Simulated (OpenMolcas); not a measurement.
# Nd²⁺ among point charges: CASSCF levels and susceptibility

How does a field of 8 point charges split the states of Nd²⁺, and what χT follows?

The numbers are computed with OpenMolcas 26.06 (state-averaged CASSCF, spin-orbit coupling by RASSI with atomic mean-field integrals), except any that are marked as measured or tabulated.

## Step 1: The atom as given

| Item | Value |
| --- | --- |
| Species | Nd²⁺ (neodymium, Z = 60, 58 electrons) |
| Basis | ANO-RCC-VDZP [7s6p4d2f1g], 68 functions |
| Scalar Hamiltonian | DKH2, point nucleus |
| Inactive shells | 1s 2s 2p 3s 3p 3d 4s 4p 4d 5s 5p |
| Active space | 4 electrons in 7 orbitals (4f) |
| Some configurations of this space | 4f4 |
| Orbitals | optimised for the highest spin of each parity, averaged over all roots |

The outer shells:

4f4
```
4f [↑ ][↑ ][↑ ][↑ ][  ][  ][  ]
```

The ion sits among 8 point charges of -1 e arranged as a cube (Oh), 2.72 Å from the ion.

The work runs as a chain of OpenMolcas steps in one folder; each step below is one input file. Labels, J, g values, rates, χT and fits are worked out afterwards by a script from the matrices that RASSI stores. The input lists half of the charges; inversion (Group=XYZ) makes the rest.

## Step 2: One- and two-electron integrals

Contents of a.inp:

```
&GATEWAY
Coord
1

Nd 0.0 0.0 0.0
Basis=ANO-RCC-VDZP
Group=XYZ
NoMove
AngMom=0.0 0.0 0.0
AMFI
XField
4 Angstrom 0
1.570393 1.570393 1.570393 -1.000000
1.570393 1.570393 -1.570393 -1.000000
1.570393 -1.570393 1.570393 -1.000000
1.570393 -1.570393 -1.570393 -1.000000
&SEWARD
```

Launch:

```console
$ OMP_NUM_THREADS=1 MOLCAS_MEM=2252 MOLCAS_PROJECT=a pymolcas a.inp > a.log
```

What it wrote:

```text
Basis set label: ND.ANO-RCC...7S6P4D2F1G.

      Electronic valence basis set:
      ------------------
      Associated Effective Charge  60.000000 au
      Associated Actual Charge     60.000000 au
      Nuclear Model: Point charge

      Shell  nPrim  nBasis  Cartesian Spherical Contaminant
         s      25       7        X
         p      22       6        X
         d      15       4                 X
         f      11       2                 X
         g       4       1                 X
                  Relativistic Douglas-Kroll-Hess integrals:
                    - DKH order of Hamiltonian: 2
                    - DKH order of Properties : 0
                  Atomic mean-field integrals
```

## Step 3: CASSCF: quintets of even parity, 35 roots

Contents of a.inp:

```
&RASSCF
FileOrb=start.orb
Symmetry=1
Spin=5
nActEl=4 0 0
Inactive=15 12
Ras2=0 7
CIRoot=35 35 1
SDav=35
CIMx=300
Iter=120 100
PrWF=0.3
OrbListing=Nothing
MaxOrb=0
>>> COPY $Project.JobIph JOB001
```

start.orb holds the contracted functions of the basis, ordered by shell, or the orbitals of the step before.

What it wrote, cut to the lines that bear on the results:

```text
[...]
      Number of active orbitals                  7
[...]
      Spin quantum number                      2.0
[...]
      Active orbitals                            0   7
[...]
      Number of CSFs                            35
      Number of root(s) required                35
[...]
      Convergence after 10 iterations
[...]
      Natural orbitals and occupation numbers for root  1
      sym 2:   0.612405   0.266574   0.433955   0.924309   0.380301   0.806350   0.576104
      Natural orbitals and occupation numbers for root  2
      sym 2:   0.660711   0.266574   0.781879   0.260790   0.824116   0.497501   0.708429
      Natural orbitals and occupation numbers for root  3
      sym 2:   0.922535   0.135232   0.291566   0.350402   0.688865   0.706169   0.905230
::    RASSCF root number  1 Total energy:  -9618.58191627
::    RASSCF root number  2 Total energy:  -9618.58191627
::    RASSCF root number  3 Total energy:  -9618.58188430
[...]
::    RASSCF root number 27 Total energy:  -9618.48555967
::    RASSCF root number 28 Total energy:  -9618.48555967
::    RASSCF root number 29 Total energy:  -9618.48555967
::    RASSCF root number 30 Total energy:  -9618.48533486
```

## Step 4: CASSCF: triplets of even parity, 162 roots

Contents of a.inp:

```
&RASSCF
FileOrb=start.orb
Symmetry=1
Spin=3
nActEl=4 0 0
Inactive=15 12
Ras2=0 7
CIRoot=162 162 1
SDav=210
CIMx=300
Iter=120 100
PrWF=0.3
OrbListing=Nothing
MaxOrb=0
CIOnly
>>> COPY $Project.JobIph JOB002
```

Launch:

```console
$ OMP_NUM_THREADS=1 MOLCAS_MEM=2252 MOLCAS_PROJECT=a pymolcas a.inp > a.log
```

What it wrote, cut to the lines that bear on the results:

```text
[...]
      Number of active orbitals                  7
[...]
      Spin quantum number                      1.0
[...]
      Active orbitals                            0   7
[...]
      Number of CSFs                           210
      Number of root(s) required               162
[...]
      Natural orbitals and occupation numbers for root  1
      sym 2:   0.555330   0.596141   0.560048   0.569665   0.593949   0.562676   0.562190
      Natural orbitals and occupation numbers for root  2
      sym 2:   0.562007   0.556611   0.571440   0.598045   0.589372   0.560009   0.562515
      Natural orbitals and occupation numbers for root  3
      sym 2:   0.597965   0.556992   0.588347   0.571217   0.562117   0.560350   0.563013
::    RASSCF root number  1 Total energy:  -9618.50968920
::    RASSCF root number  2 Total energy:  -9618.50968920
::    RASSCF root number  3 Total energy:  -9618.50968920
[...]
::    RASSCF root number 27 Total energy:  -9618.48251364
::    RASSCF root number 28 Total energy:  -9618.48211129
::    RASSCF root number 29 Total energy:  -9618.48211129
::    RASSCF root number 30 Total energy:  -9618.48211129
```

CIOnly: the orbitals of an earlier block are kept, and only the CI is solved.

## Step 5: CASSCF: singlets of even parity, 162 roots

Contents of a.inp:

```
&RASSCF
FileOrb=start.orb
Symmetry=1
Spin=1
nActEl=4 0 0
Inactive=15 12
Ras2=0 7
CIRoot=162 162 1
SDav=196
CIMx=300
Iter=120 100
PrWF=0.3
OrbListing=Nothing
MaxOrb=0
CIOnly
>>> COPY $Project.JobIph JOB003
```

What it wrote, cut to the lines that bear on the results:

```text
[...]
      Number of active orbitals                  7
[...]
      Spin quantum number                      0.0
[...]
      Active orbitals                            0   7
[...]
      Number of CSFs                           196
      Number of root(s) required               162
[...]
      Natural orbitals and occupation numbers for root  1
      sym 2:   0.834304   0.295666   0.595431   0.506132   0.262451   0.800343   0.705673
      Natural orbitals and occupation numbers for root  2
      sym 2:   0.725836   0.295666   0.313984   0.402687   0.647651   0.760395   0.853780
      Natural orbitals and occupation numbers for root  3
      sym 2:   0.827729   0.293555   0.592297   0.558297   0.208070   0.707881   0.812171
::    RASSCF root number  1 Total energy:  -9618.46587390
::    RASSCF root number  2 Total energy:  -9618.46587390
::    RASSCF root number  3 Total energy:  -9618.46585475
[...]
::    RASSCF root number 27 Total energy:  -9618.44262308
::    RASSCF root number 28 Total energy:  -9618.44262308
::    RASSCF root number 29 Total energy:  -9618.44111060
::    RASSCF root number 30 Total energy:  -9618.44111060
```

CIOnly: the orbitals of an earlier block are kept, and only the CI is solved.

## Step 6: State interaction with spin-orbit coupling

Contents of a.inp:

```
&RASSI
NrOfJobIphs=3 33 106 31
1 2 3 4 5 6 7 8 9 10 11 12 13 14 15 16 17 18 19 20 21 22 23 24 25 26 27
28 29 30 31 32 33
1 2 3 4 5 6 7 8 9 10 11 12 13 14 15 16 17 18 19 20 21 22 23 24 25 26 27
28 29 30 31 32 33 34 35 36 37 38 39 40 41 42 43 44 45 46 47 48 49 50 51
52 53 54 55 56 57 58 59 60 61 62 63 64 65 66 67 68 69 70 71 72 73 74 75
76 77 78 79 80 81 82 83 84 85 86 87 88 89 90 91 92 93 94 95 96 97 98 99
100 101 102 103 104 105 106
1 2 3 4 5 6 7 8 9 10 11 12 13 14 15 16 17 18 19 20 21 22 23 24 25 26 27
28 29 30 31
IphNames
JOB001
JOB002
JOB003
EJob
SpinOrbit
DIPRint=1.0
SOCoupling=1000.0
Subsets=2
Property=9
'ANGMOM' 1 'ANGMOM' 2 'ANGMOM' 3 'MLTPL  1' 1 'MLTPL  1' 2 'MLTPL  1' 3
'AMFI' 1 'AMFI' 2 'AMFI' 3
SOProperty=3
'ANGMOM' 1 'ANGMOM' 2 'ANGMOM' 3
```

Launch:

```console
$ OMP_NUM_THREADS=1 MOLCAS_MEM=2252 MOLCAS_PROJECT=a pymolcas a.inp > a.log
```

What it wrote, cut to the lines that bear on the results:

```text
SPIN-FREE ENERGIES:
  (Shifted by EMIN (a.u.) =      -9618.5819162655)
 SF State       Relative EMIN(au)   Rel lowest level(eV)    D:o, cm**(-1)      L_eff
     1             0.0000000000        0.0000000000              0.0000         6.0
     2             0.0000000000        0.0000000000              0.0000         6.0
     3             0.0000319646        0.0008698023              7.0154         6.0
     4             0.0000319646        0.0008698023              7.0154         6.0
     5             0.0000319646        0.0008698023              7.0154         6.0
     6             0.0007385954        0.0200982058            162.1030         6.0
     7             0.0008110928        0.0220709582            178.0143         6.0
     8             0.0008110928        0.0220709582            178.0143         6.0
     9             0.0008110928        0.0220709582            178.0143         6.0
    10             0.0009231665        0.0251206403            202.6116         6.0
[...]
Eigenvalues of complex Hamiltonian:
   -----------------------------------
  (Shifted by EMIN (a.u.) =      -9618.5819162655)
 SO State       Relative EMIN(au)   Rel lowest level(eV)    D:o, cm**(-1)     J-value
     1            -0.0148999093        0.0000000000              0.0000         3.2
     2            -0.0145661554        0.0090819058             73.2505         2.3
     3            -0.0145661554        0.0090819058             73.2505         3.6
     4            -0.0145661554        0.0090819058             73.2505         3.5
     5            -0.0143010876        0.0162947674            131.4262         3.3
     6            -0.0143010876        0.0162947674            131.4262         3.0
     7            -0.0140992701        0.0217865039            175.7200         3.4
     8            -0.0140992701        0.0217865039            175.7200         3.1
     9            -0.0140992701        0.0217865039            175.7200         3.0
    10            -0.0091290308        0.1570336034           1266.5614         3.8
    11            -0.0091290308        0.1570336034           1266.5614         4.4
[...]
```

These steps: 63 s of run time, 1 thread, shared host.

States without spin-orbit coupling:

| state | degeneracy | E (cm-1) | free-ion L (%) |
| --- | --- | --- | --- |
| 5E | 2 | 0 | I (100) |
| 5T2 | 3 | 7 | I (100) |
| 5A2 | 1 | 162 | I (100) |
| 5T2 | 3 | 178 | I (100) |
| 5T1 | 3 | 203 | I (100) |
| 5A1 | 1 | 232 | I (100) |
| 5T1 | 3 | 13361 | F (100) |
| 5A1 | 1 | 13430 | S (100) |
| 5T2 | 3 | 13447 | F (100) |
| 5A2 | 1 | 13648 | F (100) |
| 3T1 | 3 | 15852 | K (100) |
| 3E | 2 | 15861 | K (100) |
| 3T2 | 3 | 15868 | K (100) |
| 3A2 | 1 | 15879 | K (100) |
| 3T2 | 3 | 15915 | K (100) |
| 3T1 | 3 | 15917 | K (100) |
| 3T1 | 3 | 20131 | H (100) |
| 3T2 | 3 | 20232 | H (100) |
| 3E | 2 | 20387 | H (99) |
| 3T1 | 3 | 20433 | H (99) |
| 5T2 | 3 | 20858 | G (100) |
| 5E | 2 | 21117 | G (100) |
| 5T1 | 3 | 21148 | G (100) |
| 5A1 | 1 | 21197 | G (100) |

With spin-orbit coupling:

```tsv
E (cm-1)	Degeneracy	Label	2S+1	J	abs mJ (%)
0.0	1	A1	5	4.00	0 (58)
73.3	3	T1	5	4.00	1 (58)
131.4	2	E	5	4.00	2 (50)
175.7	3	T2	5	4.00	3 (58)
1267	3	T2	5	5.00	2 (33)
1276	3	T1	5	5.00	5 (35)
1327	2	E	5	5.00	2 (50)
1330	3	T1	5	5.00	3 (53)
2586	1	A2	5	6.00	2 (69)
2595	3	T2	5	6.00	1 (48)
2600	2	E	5	6.00	0 (44)
2648	3	T2	5	6.00	5 (44)
2650	3	T1	5	6.00	4 (33)
2658	1	A1	5	6.00	4 (87)
4015	3	T1	5	7.00	7 (34)
4022	3	T2	5	7.00	7 (32)
4064	1	A2	5	6.99	2 (54)
4082	3	T2	5	7.00	3 (50)
4091	2	E	5	7.00	4 (50)
4107	3	T1	5	7.00	5 (54)
5489	1	A1	5	8.00	0 (52)
5505	3	T1	5	8.00	1 (51)
5516	2	E	5	8.00	2 (41)
5544	3	T2	5	8.00	7 (36)
```

The table of states holds 24 of 71 computed; the rest, higher up, is left out.

Powder χT (cm³ K/mol): 0.03 at 2 K, 0.08 at 5 K, 0.16 at 10 K, 0.32 at 20 K, 0.66 at 50 K, 0.86 at 100 K, 0.92 at 150 K, 0.96 at 200 K, 0.99 at 250 K, 1.03 at 300 K.

Stevens parameters of the J = 4 multiplet, 176 cm⁻¹ wide (cm⁻¹): B40 = -4.654e-02, B44 = -2.324e-01, B60 = 3.588e-04, B64 = -7.531e-03.

Orbitals of the lowest block (energies include the constant potential of the surroundings):

| shell | space | energy (hartree) | mean occupation | ⟨r²⟩ (bohr²) |
| --- | --- | --- | --- | --- |
| 1s | inactive | -1606.1659 | 2.000 | 0.000726 |
| 2s | inactive | -263.1044 | 2.000 | 0.0119 |
| 2p | inactive | -235.2716 | 6.000 | 0.00957 |
| 3s | inactive | -57.9627 | 2.000 | 0.0804 |
| 3p | inactive | -48.9396 | 6.000 | 0.0804 |
| 3d | inactive | -36.2274 | 10.000 | 0.0684 |
| 4s | inactive | -11.4000 | 2.000 | 0.416 |
| 4p | inactive | -8.3358 | 6.000 | 0.469 |
| 4d | inactive | -3.8215 | 10.000 | 0.584 |
| 4f | RAS2 |  | 4.000 | 1.33 |
| 5s | inactive | -0.7510 | 2.000 | 2.53 |
| 5p | inactive | 0.0794 | 6.000 | 3.41 |

## Step 7: Summary of results

| quantity | value |
| --- | --- |
| method | CASSCF |
| spin-free ground state | 5E, 2-fold in its orbital part |
| first state of the same spin within the active space | 5T2 at 7.02 cm⁻¹ |
| lowest level | 1-fold A1 |
| next level | 73.3 cm⁻¹ |
| χT at 300 K | 1.03 cm³ K/mol |
| effective moment at 300 K | 2.86 μB |

**Reading.** The spin-free ground state (5E) comes to 100 % from free-ion I terms and keeps the highest spin of the shell. The triplets, singlets rest on orbitals optimised for another spin in at least one step, which raises them against the optimised states. Not all states of the active space went into the spin-orbit step. High states of lower spin are left out of the spin-orbit mixing, and CASSCF puts spin-flip levels too high. This is an electrostatic model: the charges have no orbitals.

Timing: the OpenMolcas run behind this needed 63 s of wall time on one thread (processor not recorded).
